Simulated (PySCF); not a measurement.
# C3H10FNSi2: a tour of settings, part 2 of 2

PySCF 2.14.0. Atoms count from 0. The steps go on from the part before.

### Step 5. Spin-spin couplings: PBE0/aug-cc-pVDZ

Job settings and geometry (Å):

```
{"job": {"kind": "j", "xc": "PBE0", "basis": "aug-cc-pVDZ", "scf": {"damp": 0.2}}, "charge": 0, "multiplicity": 1}
C      2.172555    -0.847721     0.300685
N      0.845206    -0.323988     0.076762
Si    -0.482921    -1.366577    -0.342935
C     -1.878497    -0.091700    -0.176967
C     -1.284569     1.297290    -0.368256
F     -2.112110     2.258276     0.213359
Si     0.481614     1.344669     0.374037
H      2.328925    -1.091226     1.354883
H      2.920909    -0.111464     0.009427
H      2.324846    -1.752652    -0.285074
H     -0.295730    -1.878694    -1.706942
H     -0.624250    -2.481755     0.600288
H     -2.295717    -0.138885     0.829735
H     -2.705146    -0.268499    -0.864036
H     -1.267947     1.559188    -1.432122
H      1.395471     2.200504    -0.387220
H      0.470366     1.705264     1.794465
```

With the program's defaults for keys left out, this is: PBE0/aug-cc-pVDZ indirect spin-spin coupling, non-relativistic, gas phase.

Standard output:

```text
damping 0.20 in the first 6 cycles
final grid: 133792 points
cycle   1  E = -853.3517574718  dE =  7.199e-01  |g| = 5.721e-01  |ddm| = 1.013e+01
cycle   2  E = -853.3592420906  dE = -7.485e-03  |g| = 5.527e-01  |ddm| = 1.948e+00
cycle   3  E = -853.3568135576  dE =  2.429e-03  |g| = 5.685e-01  |ddm| = 1.686e+00
cycle   4  E = -853.3436421792  dE =  1.317e-02  |g| = 6.103e-01  |ddm| = 1.805e+00
cycle   5  E = -853.3317683853  dE =  1.187e-02  |g| = 6.623e-01  |ddm| = 1.958e+00
cycle   6  E = -853.1512760651  dE =  1.805e-01  |g| = 1.104e+00  |ddm| = 2.820e+00
cycle   7  E = -852.7825299276  dE =  3.687e-01  |g| = 1.761e+00  |ddm| = 4.439e+00
cycle   8  E = -853.4188153582  dE = -6.363e-01  |g| = 8.919e-02  |ddm| = 2.692e+00
cycle   9  E = -853.4195395721  dE = -7.242e-04  |g| = 6.694e-02  |ddm| = 2.499e-01
cycle  10  E = -853.4203888686  dE = -8.493e-04  |g| = 6.407e-03  |ddm| = 1.048e-01
cycle  11  E = -853.4203964912  dE = -7.623e-06  |g| = 2.967e-03  |ddm| = 1.768e-02
cycle  12  E = -853.4203985594  dE = -2.068e-06  |g| = 4.420e-04  |ddm| = 6.656e-03
cycle  13  E = -853.4203986082  dE = -4.876e-08  |g| = 1.916e-04  |ddm| = 1.463e-03
cycle  14  E = -853.4203986174  dE = -9.207e-09  |g| = 3.088e-05  |ddm| = 4.981e-04
cycle  15  E = -853.4203986176  dE = -2.553e-10  |g| = 8.079e-06  |ddm| = 1.076e-04
converged SCF energy = -853.4203986176

Indirect spin-spin couplings (Hz)
  i      j    bonds     total        FC       PSO       DSO        SD
  0 C    1 N    1    -16.981   -16.131    -0.234    -0.116    -0.499
  0 C    2 Si   2     -0.777    -0.978     0.164     0.013     0.023
  0 C    3 C    3      1.486     1.551     0.006    -0.072         -
  0 C    4 C    3      2.727     2.776     0.009    -0.058         -
  0 C    5 F    4      0.350     0.320     0.075    -0.266     0.222
  0 C    6 Si   2     -0.774    -1.020     0.212     0.011     0.023
  0 C    7 H    1    143.688   142.362     0.516     0.811         -
  0 C    8 H    1    145.343   143.982     0.537     0.823         -
  0 C    9 H    1    145.065   143.687     0.553     0.826         -
  0 C   10 H    3     -0.024     0.025     0.039    -0.087         -
  0 C   11 H    3      0.718     0.724     0.020    -0.026         -
  0 C   12 H    4     -0.212    -0.094     0.133    -0.251         -
  0 C   13 H    4     -0.286    -0.128     0.193    -0.351         -
  0 C   14 H    4     -0.256    -0.143     0.127    -0.239         -
  0 C   15 H    3      0.761     0.774     0.010    -0.022         -
  0 C   16 H    3     -0.296    -0.229     0.038    -0.105         -
  1 N    2 Si   1     19.271    20.894    -1.958     0.063     0.272
  1 N    3 C    2     -2.024    -2.064     0.059    -0.023     0.003
  1 N    4 C    2     -4.471    -4.495     0.052    -0.036     0.007
  1 N    5 F    3     -1.318    -2.082     0.624     0.088     0.053
  1 N    6 Si   1     19.911    21.741    -2.132     0.064     0.237
  1 N    7 H    2      0.705     0.947    -0.239    -0.008     0.004
  1 N    8 H    2      0.259     0.544    -0.253    -0.015    -0.017
  1 N    9 H    2      0.196     0.490    -0.258    -0.014    -0.022
  1 N   10 H    2     -3.024    -3.095     0.032     0.033     0.006
  1 N   11 H    2     -1.948    -2.020     0.013     0.053     0.006
  1 N   12 H    3     -0.229    -0.207    -0.038     0.011     0.006
  1 N   13 H    3     -1.713    -1.770    -0.079     0.127     0.008
  1 N   14 H    3     -0.087    -0.076    -0.014    -0.007     0.010
  1 N   15 H    2     -2.923    -3.013     0.043     0.038     0.008
  1 N   16 H    2     -2.593    -2.681     0.020     0.061     0.008
  2 Si   3 C    1    -60.171   -60.061     1.221    -0.123    -1.208
  2 Si   4 C    2     -3.288    -3.268    -0.000    -0.045     0.025
  2 Si   5 F    3    -20.701   -21.912     1.111     0.173    -0.073
  2 Si   6 Si   2      6.177     6.499    -0.271    -0.006    -0.045
  2 Si   7 H    3      0.078     0.003    -0.026     0.119    -0.018
  2 Si   8 H    3     -7.717    -7.748    -0.190     0.286    -0.065
  2 Si   9 H    3     -4.338    -4.405     0.148    -0.098     0.016
  2 Si  10 H    1   -176.263  -176.863     1.023    -0.355    -0.068
  2 Si  11 H    1   -174.444  -174.968     0.950    -0.350    -0.076
  2 Si  12 H    2      9.358     9.188     0.273     0.006    -0.109
  2 Si  13 H    2      5.006     5.044     0.139     0.053    -0.231
  2 Si  14 H    3     -0.101    -0.192     0.026     0.012     0.053
  2 Si  15 H    3     -3.429    -3.628    -0.055     0.257    -0.003
  2 Si  16 H    3     -0.777    -0.984    -0.001     0.186     0.023
  3 C    4 C    1     86.290    87.074    -1.091     0.307         -
  3 C    5 F    2     12.949    12.701    -0.515     0.059     0.704
  3 C    6 Si   2     -1.581    -1.812     0.169    -0.025     0.088
  3 C    7 H    4     -0.343    -0.226     0.098    -0.216         -
  3 C    8 H    4      0.550     0.690     0.152    -0.292         -
  3 C    9 H    4     -0.195    -0.027     0.106    -0.274         -
  3 C   10 H    2      3.398     3.653    -0.088    -0.168         -
  3 C   11 H    2      3.136     3.383    -0.101    -0.146         -
  3 C   12 H    1    144.438   142.335     1.014     1.089         -
  3 C   13 H    1    143.456   141.417     1.022     1.017         -
  3 C   14 H    2     -4.417    -4.361    -0.105     0.049         -
  3 C   15 H    3      3.214     3.457     0.111    -0.354         -
  3 C   16 H    3     -0.483    -0.403     0.022    -0.102         -
  4 C    5 F    1   -183.540  -236.315    32.322     0.979    19.473
  4 C    6 Si   1    -73.682   -72.637     0.624    -0.153    -1.516
  4 C    7 H    4     -0.203    -0.086     0.113    -0.230         -
  4 C    9 H    4      0.479     0.566     0.135    -0.223         -
  4 C   10 H    3     -0.179    -0.165     0.039    -0.053         -
  4 C   11 H    3      3.128     3.344     0.074    -0.290         -
  4 C   12 H    2     -6.584    -6.655    -0.089     0.160         -
  4 C   13 H    2     -6.754    -6.636    -0.186     0.068         -
  4 C   14 H    1    154.221   153.274    -0.396     1.343         -
  4 C   15 H    2      3.679     3.891    -0.147    -0.065         -
  4 C   16 H    2      1.514     1.692    -0.098    -0.080         -
  5 F    6 Si   2    -27.539   -31.784     5.151    -0.022    -0.884
  5 F    8 H    5      0.681     1.210     0.257    -0.887     0.101
  5 F    9 H    5      0.334     0.997     0.388    -1.037    -0.014
  5 F   10 H    4      1.600     2.368     0.287    -1.045    -0.009
  5 F   11 H    4      0.779     1.347     0.459    -0.969    -0.058
  5 F   12 H    3     20.274    19.274     1.033     0.603    -0.636
  5 F   13 H    3      2.168     1.107     1.502    -0.361    -0.081
  5 F   14 H    2     35.575    28.167    10.806    -0.461    -2.937
  5 F   15 H    3      0.168     0.806     0.227    -0.722    -0.143
  5 F   16 H    3      0.997     1.072    -0.033     0.217    -0.259
  6 Si   7 H    3      0.054    -0.046     0.041     0.075    -0.016
  6 Si   8 H    3     -2.972    -3.064     0.153    -0.086     0.025
  6 Si   9 H    3     -8.644    -8.668    -0.192     0.296    -0.080
  6 Si  10 H    3     -1.017    -1.231    -0.020     0.213     0.021
  6 Si  11 H    3     -1.514    -1.703    -0.047     0.231     0.006
  6 Si  12 H    3     -1.046    -1.156     0.047     0.002     0.061
  6 Si  13 H    3    -10.838   -10.934    -0.165     0.268    -0.006
  6 Si  14 H    2      2.527     2.509     0.104    -0.008    -0.078
  6 Si  15 H    1   -175.595  -176.113     0.970    -0.377    -0.076
  6 Si  16 H    1   -179.835  -180.499     1.149    -0.386    -0.100
  7 H    8 H    2    -11.790   -11.524     1.980    -2.246         -
  7 H    9 H    2    -12.054   -11.782     1.993    -2.264         -
  7 H   10 H    4     -0.274     0.264     0.732    -1.271         -
  7 H   11 H    4      0.588     0.348    -0.124     0.364         -
  7 H   12 H    5      0.168     0.361     0.237    -0.430         -
  7 H   13 H    5     -0.457     0.052     0.737    -1.245         -
  7 H   14 H    5     -0.327     0.171     0.744    -1.242         -
  7 H   16 H    4      0.690     0.484    -0.201     0.406         -
  8 H    9 H    2    -13.341   -13.053     2.006    -2.294         -
  8 H   10 H    4     -0.180     0.053     0.576    -0.808         -
  8 H   11 H    4     -0.904    -0.403     0.934    -1.435         -
  8 H   12 H    5     -0.463     0.007     0.719    -1.189         -
  8 H   14 H    5     -0.301    -0.025     0.300    -0.575         -
  8 H   15 H    4      0.641     0.007    -0.747     1.381         -
  9 H   10 H    4      0.617     0.211    -0.528     0.934         -
  9 H   11 H    4      0.372     0.226    -0.213     0.359         -
  9 H   12 H    5     -0.500     0.002     0.593    -1.095         -
  9 H   13 H    5     -0.549    -0.024     0.559    -1.084         -
  9 H   15 H    4     -0.161     0.115     0.693    -0.968         -
  9 H   16 H    4     -0.854    -0.296     0.901    -1.459         -
 10 H   11 H    2     14.961    16.464     0.345    -1.847         -
 10 H   12 H    3      2.952     4.227     0.787    -2.062         -
 10 H   13 H    3      1.267     1.286    -0.052     0.032         -
 10 H   15 H    4     -0.709    -0.291     0.306    -0.724         -
 11 H   12 H    3      3.064     2.904    -0.243     0.403         -
 11 H   13 H    3     -0.755    -0.104     0.442    -1.093         -
 11 H   14 H    4     -1.085    -0.122     0.675    -1.638         -
 11 H   15 H    4     -0.226     0.769     0.603    -1.598         -
 11 H   16 H    4     -0.654    -0.315     0.229    -0.567         -
 12 H   13 H    2    -13.970   -14.162     1.749    -1.557         -
 12 H   14 H    3      8.289     8.923     1.729    -2.363         -
 12 H   15 H    4     -1.170    -0.171     0.707    -1.706         -
 13 H   14 H    3      7.375     6.928    -0.135     0.582         -
 13 H   16 H    4     -0.670    -0.081     0.873    -1.462         -
 14 H   15 H    3      1.451     1.278    -0.259     0.432         -
 14 H   16 H    3      1.678     2.907     0.851    -2.080         -
 15 H   16 H    2     15.407    16.983     0.305    -1.881         -
```

Run time: 1.9 min. Hardware: 1 thread of Arm Neoverse V1, shared host; peak memory 1 GiB.

This basis has no tight s functions, so the Fermi-contact terms are rough.

A choice of the couplings up to four bonds, sorted by the number of bonds, with means over like pairs; isotopes 13C, 19F, 1H, 15N, 29Si:

| pair | bonds | J (Hz) | Fermi contact (Hz) | dihedral (°) |
| --- | --- | --- | --- | --- |
| C4–F5 | 1 | -183.5 | -236.3 | – |
| Si6–H16 | 1 | -179.8 | -180.5 | – |
| Si2–H10 | 1 | -176.3 | -176.9 | – |
| Si6–H15 | 1 | -175.6 | -176.1 | – |
| Si2–H11 | 1 | -174.4 | -175.0 | – |
| C4–H14 | 1 | 154.2 | 153.3 | – |
| C0–H7 | 1 | 144.7 | 143.3 | – |
| C3–H12 | 1 | 144.4 | 142.3 | – |
| C3–H13 | 1 | 143.5 | 141.4 | – |
| F5–H14 | 2 | 35.6 | 28.2 | – |
| F5–Si6 | 2 | -27.5 | -31.8 | – |
| H15–H16 | 2 | 15.4 | 17.0 | – |
| H10–H11 | 2 | 15.0 | 16.5 | – |
| H12–H13 | 2 | -14.0 | -14.2 | – |
| C3–F5 | 2 | 12.9 | 12.7 | – |
| H7–H8 | 2 | -12.4 | -12.1 | – |
| Si2–H12 | 2 | 9.4 | 9.2 | – |
| C4–H13 | 2 | -6.8 | -6.6 | – |
| Si2–F5 | 3 | -20.7 | -21.9 | -158 |
| F5–H12 | 3 | 20.3 | 19.3 | -40 |
| Si6–H13 | 3 | -10.8 | -10.9 | -160 |
| H12–H14 | 3 | 8.3 | 8.9 | -155 |
| H13–H14 | 3 | 7.4 | 6.9 | -38 |
| Si2–H7 | 3 | -4.0 | -4.0 | – |
| Si6–H7 | 3 | -3.9 | -3.9 | – |
| Si2–H15 | 3 | -3.4 | -3.6 | -131 |
| C3–H15 | 3 | 3.2 | 3.5 | 145 |
| F5–H10 | 4 | 1.6 | 2.4 | – |
| H12–H15 | 4 | -1.2 | -0.2 | – |
| H11–H14 | 4 | -1.1 | -0.1 | – |

Means hide unlike values in this fixed geometry: Si2–H7 from -7.7 to 0.1 Hz; Si6–H7 from -8.6 to 0.1 Hz. They hold only if the pairs exchange fast.

The spin-dipole term was solved for some atoms only; pairs without it lack that part.

Quadrupole couplings from the field gradients of the same density:

```csv
atom,isotope,eQq/h (MHz),η
N1,14N,-3.558,0.53
```

Joined with the shifts from before (PBE0/pcSseg-1, scaled to CDCl3 for protons on carbon, raw for the others), the couplings predict the line list below for 300 MHz.

1H NMR δ 5.31 (m, 1H), 4.94 (m, 1H), 4.89 (m, 1H), 4.84 (m, 1H), 4.83 (m, 1H), 2.75 (s, 3H), 1.87 (m, 1H), 1.78 (m, 1H).

### Step 6. NMR shieldings: LC-wPBE/def2-SVP

The job, as its differences from that of step 5:

```diff
@@ -1,2 +1,2 @@
-{"job": {"kind": "j", "xc": "PBE0", "basis": "aug-cc-pVDZ", "scf": {"damp": 0.2}}, "charge": 0, "multiplicity": 1}
+{"job": {"kind": "nmr", "xc": "LC-wPBE", "basis": "def2-SVP", "pop": true, "scf": {"aux": "def2-qzvpp-jkfit"}}, "charge": 0, "multiplicity": 1}
 C      2.172555    -0.847721     0.300685
```

Method: GIAO LC-wPBE/def2-SVP NMR shielding, non-relativistic, gas phase.

Standard output:

```text
final grid: 133792 points
cycle   1  E = -853.1268215693  dE =  9.292e-01  |g| = 6.362e-01  |ddm| = 3.984e+00
cycle   2  E = -853.1493225276  dE = -2.250e-02  |g| = 6.301e-01  |ddm| = 9.817e-01
cycle   3  E = -853.2153985049  dE = -6.608e-02  |g| = 5.209e-02  |ddm| = 4.715e-01
cycle   4  E = -853.2162011167  dE = -8.026e-04  |g| = 2.010e-02  |ddm| = 8.788e-02
cycle   5  E = -853.2163027105  dE = -1.016e-04  |g| = 6.669e-03  |ddm| = 2.967e-02
cycle   6  E = -853.2163135317  dE = -1.082e-05  |g| = 1.620e-03  |ddm| = 8.758e-03
cycle   7  E = -853.2163143268  dE = -7.951e-07  |g| = 7.138e-04  |ddm| = 3.560e-03
cycle   8  E = -853.2163145004  dE = -1.736e-07  |g| = 1.110e-04  |ddm| = 1.290e-03
cycle   9  E = -853.2163145091  dE = -8.743e-09  |g| = 3.296e-05  |ddm| = 4.148e-04
cycle  10  E = -853.2163145099  dE = -7.103e-10  |g| = 9.284e-06  |ddm| = 9.910e-05
converged SCF energy = -853.2163145099

GIAO shielding tensors (ppm)
atom      isotropic    diamagn.    paramagn.     s11        s22        s33       span
  0 C      170.814     240.195     -69.381    151.135    159.813    201.493     50.358
  1 N      274.439     320.538     -46.100    254.340    263.547    305.429     51.088
  2 Si     435.378     883.553    -448.175    393.130    410.990    502.012    108.882
  3 C      184.396     251.484     -67.088    160.683    187.455    205.051     44.368
  4 C      118.363     249.451    -131.088     67.800     96.636    190.655    122.855
  5 F      436.651     467.236     -30.585    392.267    421.566    496.119    103.852
  6 Si     431.223     883.347    -452.124    386.220    418.620    488.829    102.610
  7 H       29.240      28.509       0.731     24.275     26.853     36.592     12.317
  8 H       29.404      28.701       0.703     24.083     27.578     36.550     12.467
  9 H       29.473      28.697       0.776     24.185     27.690     36.544     12.359
 10 H       27.182      31.175      -3.992     23.813     24.700     33.035      9.222
 11 H       27.042      30.893      -3.851     23.833     24.752     32.540      8.707
 12 H       30.375      31.844      -1.469     26.915     28.224     35.984      9.068
 13 H       30.249      29.783       0.466     25.988     27.535     37.222     11.234
 14 H       26.696      31.494      -4.798     23.866     27.663     28.558      4.692
 15 H       27.129      30.834      -3.705     23.966     24.889     32.532      8.565
 16 H       27.074      30.886      -3.813     24.022     24.659     32.540      8.518
```

It took 32 s on 1 thread of Arm Neoverse V1, shared host; peak memory 0.75 GiB.

In short: δ C4 81.8, C0 29.4, C3 15.8, N1 -0.3, H14 5.16, H11 4.82 ppm.

### Step 7. Side by side: NMR shifts

Shifts (ppm) of some atoms, chosen among heavy atoms and hydrogens apart, with basis size and wall time:

```csv
run,C4,H14,H10,N1,Si6,Si2,F5,functions,time
PBE0/pcSseg-1,89.7,5.52,4.84,7.6,-23.0,-23.2,-235.2,183,25 s
X3LYP/6-31G*,83.8,5.57,5.02,-1.3,-2.4,-5.5,-222.9,126,14 s
LC-wPBE/def2-SVP,81.8,5.16,4.68,-0.3,-26.7,-30.8,-203.6,156,32 s
```

### Step 8. What came out

The summary covers parts 1 to 2.

| quantity | value |
| --- | --- |
| 13C shifts against TMS (PBE0/pcSseg-1) | 89.7, 33.0, 19.8 ppm |
| 1H shifts against TMS (PBE0/pcSseg-1, means over atoms taken as alike) | 5.52, 4.94, 4.89, 4.84, 4.83, 2.81, 1.87, 1.77 ppm |
| 15N shifts against NH3 (PBE0/pcSseg-1) | 7.6 ppm |
| 29Si shifts against TMS (PBE0/pcSseg-1) | -23.0, -23.2 ppm |
| 19F shifts against CFCl3 (PBE0/pcSseg-1) | -235.2 ppm |
| lowest singlet (revPBE/def2-SVPD) | 4.86 eV (255 nm), f = 0.001 |
| brightest single state of those computed | state 20, 7.49 eV, f = 0.163 |
| lowest triplet | 4.69 eV |
| largest coupling of the table (PBE0/aug-cc-pVDZ) | 1J(C,F) C4–F5, -183.5 Hz |
| range of the shift of F5 | -235.2 to -203.6 ppm |

**Reading.** Single values in the summary come from the first sound run of each kind (PBE0/pcSseg-1; revPBE/def2-SVPD; PBE0/aug-cc-pVDZ), which need not be the best level. H14 (hydrogen on an sp3 CH bonded to F and Si) lies farthest downfield among hydrogen, at 5.52 ppm; its carbon carries F, hence the downfield position. The lowest singlet, at 4.86 eV, is HOMO→LUMO 1.00 and is weak; of the 25 states computed, the strongest absorption comes from state 20 at 7.49 eV. The lowest triplet lies 0.17 eV below the lowest singlet. Of the pairs tabulated at PBE0/aug-cc-pVDZ, C4–F5 couples most strongly (-183.5 Hz; Fermi contact -236.3 Hz). Couplings across rotatable bonds belong to this one conformer; where others are populated, the observed values are averages. In ppm, F5 moves most: its shift spreads over 31.6 ppm, from -235.2 (PBE0/pcSseg-1) to -203.6 (LC-wPBE/def2-SVP). Couplings from bases without tight functions are rough.
